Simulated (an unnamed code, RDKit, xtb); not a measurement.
# Isomers of C4H9NOSi, a sample narrowed down, part 2 of 2

Which of a sample of isomers of C4H9NOSi is the most stable in the gas at 298.15 K, and what are its properties? The sample is small against all isomers, and the most stable one of this formula need not be in it.

xtb, the unnamed code and PySCF; isolated molecules. The steps go on from the part before.

## (7) Are they minima? Harmonic frequencies

The lowest few in one piece go on as finalists. In this search the thermal terms come from GFN2-xTB at its own nearest minimum. The first, c607a:

Input file start.xyz:

```xyz
16
c607a
C     -0.517292     0.537664    -2.241565
C     -1.964293     0.849985    -1.850777
C     -2.708813    -0.202713    -1.018384
C     -2.896412    -1.529648    -1.776960
N     -0.192407    -0.800563    -2.437537
O      0.309447     1.428118    -2.400876
Si    -1.212335    -2.242066    -2.238863
H     -2.518001     1.033376    -2.799808
H     -1.925236     1.825769    -1.329555
H     -2.157428    -0.380449    -0.068369
H     -3.697163     0.207778    -0.721309
H     -3.485847    -1.358901    -2.703882
H     -3.463910    -2.267477    -1.172478
H     -0.643665    -3.114600    -1.149053
H     -1.230227    -3.050644    -3.508982
H      0.796578    -0.889739    -2.699990
```

Command:

```sh
$ xtb start.xyz --gfn 2 --ohess tight
```

Log, cut to the lines that bear on the results:

```text
* xtb version 6.7.1
[...]
          :  # basis functions                  43          :
[...]
          :  # electrons                        40          :
[...]
          :  Hamiltonian                  GFN2-xTB          :
[...]
          :  net charge                          0          :
          :  unpaired electrons                  0          :
[...]
   *** convergence criteria satisfied after 13 iterations ***
[...]
   *** GEOMETRY OPTIMIZATION CONVERGED AFTER 22 ITERATIONS ***
[...]
   *** convergence criteria satisfied after 3 iterations ***
[...]
         ::                     SUMMARY                     ::
         :::::::::::::::::::::::::::::::::::::::::::::::::::::
         :: total energy             -21.916267661431 Eh    ::
         :: gradient norm              0.000108467180 Eh/a0 ::
         :: HOMO-LUMO gap              4.698232503565 eV    ::
         ::.................................................::
         :: SCC energy               -22.178426153246 Eh    ::
         :: -> isotropic ES            0.055859685150 Eh    ::
         :: -> anisotropic ES          0.003701251801 Eh    ::
         :: -> anisotropic XC          0.005032715639 Eh    ::
         :: -> dispersion             -0.011829489547 Eh    ::
         :: repulsion energy           0.262158491815 Eh    ::
         :: add. restraining           0.000000000000 Eh    ::
         :: total charge              -0.000000000000 e     ::
         :::::::::::::::::::::::::::::::::::::::::::::::::::::
[...]
        20        2.0000           -0.3905292             -10.6268 (HOMO)
        21                         -0.2178723              -5.9286 (LUMO)
[...]
molecular dipole:
                 x           y           z       tot (Debye)
 q only:       -0.775      -1.474      -0.037
   full:       -0.928      -1.289       0.027       4.036
molecular quadrupole (traceless):
[...]
          | TOTAL ENERGY              -21.916267661431 Eh   |
          | TOTAL ENTHALPY            -21.782347530065 Eh   |
          | TOTAL FREE ENERGY         -21.822937891092 Eh   |
          | GRADIENT NORM               0.000108467414 Eh/α |
[...]
```

## (8) Zero-point energy and free-energy terms

As xtb prints them, at 298.15 K, with its own treatment of low modes:

```csv
label,SMILES,spin,lowest mode (cm⁻¹),zero-point (kcal/mol),G − E (kcal/mol)
c607a,O=C1CCC[SiH2]N1,singlet,64,78.7,58.6
c911a,C=C1CCN[SiH2]O1,singlet,70,77.8,57.6
c131a,[SiH3]OC1=NCCC1,singlet,34,76.6,55.6
```

## (9) Last filter: a higher level

Each finalist gets a single point at CCSD(T)/def2-SVP + MP2/def2-TZVPP - MP2/def2-SVP.

c607a, CCSD(T)/def2-SVP:

Input file input.yaml:

```yaml
crystal:
  periodic: [false, false, false]
  atoms:
    - {symbol: C, position_ang: [-0.517292, 0.537664, -2.241565]}
    - {symbol: C, position_ang: [-1.964293, 0.849985, -1.850777]}
    - {symbol: C, position_ang: [-2.708813, -0.202713, -1.018384]}
    - {symbol: C, position_ang: [-2.896412, -1.529648, -1.776960]}
    - {symbol: "N", position_ang: [-0.192407, -0.800563, -2.437537]}
    - {symbol: O, position_ang: [0.309447, 1.428118, -2.400876]}
    - {symbol: Si, position_ang: [-1.212335, -2.242066, -2.238863]}
    - {symbol: H, position_ang: [-2.518001, 1.033376, -2.799808]}
    - {symbol: H, position_ang: [-1.925236, 1.825769, -1.329555]}
    - {symbol: H, position_ang: [-2.157428, -0.380449, -0.068369]}
    - {symbol: H, position_ang: [-3.697163, 0.207778, -0.721309]}
    - {symbol: H, position_ang: [-3.485847, -1.358901, -2.703882]}
    - {symbol: H, position_ang: [-3.463910, -2.267477, -1.172478]}
    - {symbol: H, position_ang: [-0.643665, -3.114600, -1.149053]}
    - {symbol: H, position_ang: [-1.230227, -3.050644, -3.508982]}
    - {symbol: H, position_ang: [0.796578, -0.889739, -2.699990]}
basis:
  gaussian: {orbitals: def2-SVP}
correlation: {method: ccsd_t, frozen_orbitals: {Si: 5, "N": 1, C: 1, H: 0, O: 1}}
```

Command:

```sh
$ dft run input.yaml --threads 4 --pin off --max-ram 7830MiB --events-out events.jsonl --progress --plain --runs-dir runs
```

Log, cut to the lines that bear on the results:

```text
Warning: RAYON_NUM_THREADS=4 ignored (pool sized by the plan → 4); use --threads N
Functional definition: HF
  name "HF"
[...]
1493 factors; integrals over basis functions are off by at most 1.3e-3 eV
[...]
mean field -15638.52839739 eV, -574.7053184287 hartree, gradient 8.5e-6 eV, S^2 0.000000; 0 other end points of the search recorded, 0 dependent functions left out
11 core orbitals not correlated: weight in the atoms' cores, before any rotation towards them, 1.000 or more for the frozen orbitals, at most 0.000 for the correlated occupied ones
reference -15638.52839739 eV, -574.7053184287 hartree; 20, 20 occupied and 116, 116 virtual orbitals, 1493 factors
second order -26.94118663 eV of doubles, -0.00000000 eV of singles
cycle   1  -27.70698690 eV  change   -7.7e-1 eV  update   1.3e-1
[...]
cycle   9  -28.65468755 eV  change   -4.7e-6 eV  update   3.7e-5
perturbative correction -0.96025233 eV, -0.0352886224 hartree
Total energy: -15668.14333727 eV, -575.7936473956 hartree
```

It took 33 s on 4 threads of Arm Neoverse V1, shared host; peak memory 1.3 GiB.

## (10) c607a at MP2/def2-TZVPP

Input file input.yaml:

```yaml
crystal:
  periodic: [false, false, false]
  atoms:
    - symbol: C
      position_ang: [-0.517292, 0.537664, -2.241565]
    - symbol: C
      position_ang: [-1.964293, 0.849985, -1.850777]
    - symbol: C
      position_ang: [-2.708813, -0.202713, -1.018384]
    - symbol: C
      position_ang: [-2.896412, -1.529648, -1.776960]
    - symbol: N
      position_ang: [-0.192407, -0.800563, -2.437537]
    - symbol: O
      position_ang: [0.309447, 1.428118, -2.400876]
    - symbol: Si
      position_ang: [-1.212335, -2.242066, -2.238863]
    - symbol: H
      position_ang: [-2.518001, 1.033376, -2.799808]
    - symbol: H
      position_ang: [-1.925236, 1.825769, -1.329555]
    - symbol: H
      position_ang: [-2.157428, -0.380449, -0.068369]
    - symbol: H
      position_ang: [-3.697163, 0.207778, -0.721309]
    - symbol: H
      position_ang: [-3.485847, -1.358901, -2.703882]
    - symbol: H
      position_ang: [-3.463910, -2.267477, -1.172478]
    - symbol: H
      position_ang: [-0.643665, -3.114600, -1.149053]
    - symbol: H
      position_ang: [-1.230227, -3.050644, -3.508982]
    - symbol: H
      position_ang: [0.796578, -0.889739, -2.699990]
basis:
  gaussian: {orbitals: def2-TZVPP}
correlation: {method: mp2, frozen_orbitals: {Si: 5, "N": 1, C: 1, H: 0, O: 1}}
```

Command:

```sh
$ dft run input.yaml --threads 4 --pin off --max-ram 7830MiB --events-out events.jsonl --progress --plain --runs-dir runs
```

Log:

```text
Warning: RAYON_NUM_THREADS=4 ignored (pool sized by the plan → 4); use --threads N
[... 2 set-up lines as earlier in the session ...]
  exchange = exact_x
  correlation = 0
2098 factors; integrals over basis functions are off by at most 1.1e-3 eV
mean field evaluation 1: about -15643.7380 eV, gradient 5.0e1 eV
mean field evaluation 2: about -15644.0956 eV, gradient 5.0e1 eV
mean field evaluation 4: about -15650.0622 eV, gradient 6.2e0 eV
mean field evaluation 8: about -15650.1905 eV, gradient 5.7e-1 eV
mean field evaluation 16: about -15650.1927 eV, gradient 6.6e-6 eV
mean field -15650.19274177 eV, -575.1339751785 hartree, gradient 6.6e-6 eV, S^2 0.000000; 0 other end points of the search recorded, 0 dependent functions left out
11 core orbitals not correlated: weight in the atoms' cores, before any rotation towards them, 1.000 or more for the frozen orbitals, at most 0.000 for the correlated occupied ones
reference -15650.19274177 eV, -575.1339751785 hartree; 20, 20 occupied and 323, 323 virtual orbitals, 2098 factors
second order -33.28244862 eV of doubles, -0.00000000 eV of singles
Total energy: -15683.47519039 eV, -576.3570826055 hartree
```

It took 11 s on 4 threads of Arm Neoverse V1, shared host; peak memory 1.3 GiB.

## (11) c911a at CCSD(T)/def2-SVP

Input file input.yaml:

```yaml
crystal:
  periodic: [false, false, false]
  atoms:
    - {symbol: C, position_ang: [-2.994233, 0.580964, -3.656660]}
    - {symbol: C, position_ang: [-2.137007, 0.181120, -2.695473]}
    - {symbol: C, position_ang: [-2.479310, 0.083386, -1.226175]}
    - {symbol: C, position_ang: [-2.148897, -1.286784, -0.605982]}
    - {symbol: N, position_ang: [-0.721555, -1.580526, -0.741035]}
    - {symbol: O, position_ang: [-0.834595, -0.125734, -3.018881]}
    - {symbol: Si, position_ang: [0.041384, -1.377959, -2.289375]}
    - {symbol: H, position_ang: [-4.022342, 0.867469, -3.398551]}
    - {symbol: H, position_ang: [-2.667516, 0.646112, -4.704039]}
    - {symbol: H, position_ang: [-3.554098, 0.309400, -1.085577]}
    - {symbol: H, position_ang: [-1.893707, 0.853632, -0.676071]}
    - {symbol: H, position_ang: [-2.414391, -1.258439, 0.471937]}
    - {symbol: H, position_ang: [-2.805867, -2.062559, -1.074495]}
    - {symbol: H, position_ang: [-0.361043, -2.259629, -0.068295]}
    - {symbol: H, position_ang: [-0.022767, -2.567480, -3.218668]}
    - {symbol: H, position_ang: [1.475493, -0.963345, -2.142133]}
basis:
  gaussian:
    orbitals: def2-SVP
correlation:
  method: ccsd_t
  frozen_orbitals: {Si: 5, "N": 1, C: 1, H: 0, O: 1}
```

Command:

```sh
$ dft run input.yaml --threads 4 --pin off --max-ram 7830MiB --events-out events.jsonl --progress --plain --runs-dir runs
```

Log, cut to the lines that bear on the results:

```text
Warning: RAYON_NUM_THREADS=4 ignored (pool sized by the plan → 4); use --threads N
[... 2 set-up lines as earlier in the session ...]
[...]
1492 factors; integrals over basis functions are off by at most 1.2e-3 eV
[...]
mean field -15638.00044273 eV, -574.6859164529 hartree, gradient 2.7e-6 eV, S^2 0.000000; 0 other end points of the search recorded, 0 dependent functions left out
11 core orbitals not correlated: weight in the atoms' cores, before any rotation towards them, 1.000 or more for the frozen orbitals, at most 0.000 for the correlated occupied ones
reference -15638.00044273 eV, -574.6859164529 hartree; 20, 20 occupied and 116, 116 virtual orbitals, 1492 factors
second order -26.79747465 eV of doubles, -0.00000000 eV of singles
cycle   1  -27.68540748 eV  change   -8.9e-1 eV  update   1.2e-1
[...]
cycle   9  -28.59912705 eV  change   -1.1e-5 eV  update   2.8e-5
perturbative correction -0.92952842 eV, -0.0341595392 hartree
Total energy: -15667.52909820 eV, -575.7710745262 hartree
```

It took 33 s on 4 threads of Arm Neoverse V1, shared host; peak memory 1.3 GiB.

## (12) Putting it together

Energies in kcal/mol from c607a; G adds the thermal terms to the CCSD(T)/def2-SVP + MP2/def2-TZVPP - MP2/def2-SVP energy. The columns left of the relaxed level are at the tight-binding geometries.

```csv
label,SMILES,spin,GFN2-xTB,HF/STO-3G,r2SCAN-D4/def2-SVP,PBE-D3(BJ)/def2-SVP,HF/def2-SVP,MP2/def2-SVP,CCSD(T)/def2-SVP + MP2/def2-TZVPP - MP2/def2-SVP,G,share at equilibrium,T1
c607a,O=C1CCC[SiH2]N1,singlet,0.0,0.0,0.0,0.0,0.0,0.0,0.0,0.0,100.0 %,0.014
c911a,C=C1CCN[SiH2]O1,singlet,-7.8,24.1,18.2,18.4,12.2,15.5,8.4,7.5,< 0.1 %,0.011
c131a,[SiH3]OC1=NCCC1,singlet,-12.9,13.0,22.9,20.5,17.9,18.3,16.3,13.4,< 0.1 %,0.012
```

Lowest found: c607a, `O=C1CCC[SiH2]N1`, a singlet. Bond lengths: C1–C2 1.531 Å, C2–C3 1.535 Å, C3–C4 1.540 Å, C1–N5 1.391 Å, C1–O6 1.225 Å, C4–Si7 1.886 Å, N5–Si7 1.777 Å, C2–H8 1.114 Å, C2–H9 1.107 Å, C3–H10 1.113 Å, C3–H11 1.111 Å, C4–H12 1.112 Å, C4–H13 1.110 Å, Si7–H14 1.507 Å, Si7–H15 1.506 Å, N5–H16 1.027 Å. Some angles: C1–C2–C3 117.2°, C2–C1–N5 116.9°, C2–C1–O6 121.5°, N5–C1–O6 121.5°, C2–C3–C4 112.5°, C3–C4–Si7 109.7°, C1–N5–Si7 129.1°, C4–Si7–N5 103.5°, C1–C2–H8 106.6°, C1–C2–H9 105.5°.

```xyz
16

C    -0.5173    0.5377   -2.2416
C    -1.9643    0.8500   -1.8508
C    -2.7088   -0.2027   -1.0184
C    -2.8964   -1.5296   -1.7770
N    -0.1924   -0.8006   -2.4375
O     0.3094    1.4281   -2.4009
Si   -1.2123   -2.2421   -2.2389
H    -2.5180    1.0334   -2.7998
H    -1.9252    1.8258   -1.3296
H    -2.1574   -0.3804   -0.0684
H    -3.6972    0.2078   -0.7213
H    -3.4858   -1.3589   -2.7039
H    -3.4639   -2.2675   -1.1725
H    -0.6437   -3.1146   -1.1491
H    -1.2302   -3.0506   -3.5090
H     0.7966   -0.8897   -2.7000
```

## (13) Summary of results

The summary covers parts 1 to 2.

| quantity | value |
| --- | --- |
| lowest structure found | O=C1CCC[SiH2]N1, singlet |
| next finalist | C=C1CCN[SiH2]O1, singlet, 7.5 kcal/mol higher in G |
| share at equilibrium, among the finalists | 100.0 % |
| funnel | 38 starts, 36 minima at GFN2-xTB, 7 screening runs, 3 relaxed, 3 ranked |

In words: The lowest structure found is `O=C1CCC[SiH2]N1`. Among the finalists first place is clear (7.5 kcal/mol); structures outside the list aren't covered. HF/STO-3G, r2SCAN-D4/def2-SVP, PBE-D3(BJ)/def2-SVP, HF/def2-SVP and MP2/def2-SVP already put its bonding pattern lowest among the structures in one piece; GFN2-xTB favours the singlet [SiH3]OC1=NCCC1. The search is not exhaustive (a finite list of starts, one conformer a finalist), so a lower isomer can't be ruled out. Only 14 drawn patterns were tried, so whole families of isomers are missing, and the result ranks this sample alone.
